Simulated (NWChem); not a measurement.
# Atomisation of oxalic acid (C2H2O4)

```
C
O 1 1.2113
O 1 1.3453 2 125.34
H 3 0.9824 1 105.65 2 0.01
C 1 1.5453 2 124.70 3 179.90
O 5 1.2113 1 124.70 2 -178.75
O 5 1.3453 6 125.34 1 -179.90
H 7 0.9824 5 105.65 6 0.01
```
Charge 0, spin multiplicity 1.

Program: NWChem. Structure: optimised with PBE/def2-SVP, a minimum by its harmonic frequencies. It is one conformer; others weren't searched.

Basis set: def2-TZVP. The atomisation energy is electronic alone: no zero-point, thermal, spin-orbit or counterpoise terms. No value is extrapolated to the basis-set limit. Free atoms are single determinants with multiplicities O 3, C 3, H 2. Correlated methods freeze the same cores in atoms and molecule, 6 orbitals in all.

```
method                        atomisation energy (kcal/mol)  relative cost
----------------------------  -----------------------------  -------------
HF                                                    551.9        under 3
PBE                                                   924.5        under 3
B3LYP                                                 867.4        under 3
MP2                                                   887.0              5
M06-2X                                                878.9        under 3
LDA (SVWN5)                                          1068.4        under 3
PBE0                                                  878.1              1
BLYP                                                  885.5        under 3
LC-wPBE (omega 0.3 per bohr)                          901.7             10
```

The values span 516.5 kcal/mol, from HF (lowest) to LDA (SVWN5) (highest). Costs are rough ratios of processor time within this set of runs, SCF included, with PBE0 as 1. Costs are the molecule's.

B3LYP has NWChem's definition, with VWN1-RPA local correlation. GW and range-separated runs recompute their integrals, the others keep them in memory, which bears on the times. No SCF solution was tested for a lower state. Open-shell Hartree-Fock references start from PBE0 orbitals; any time given for them includes that run.
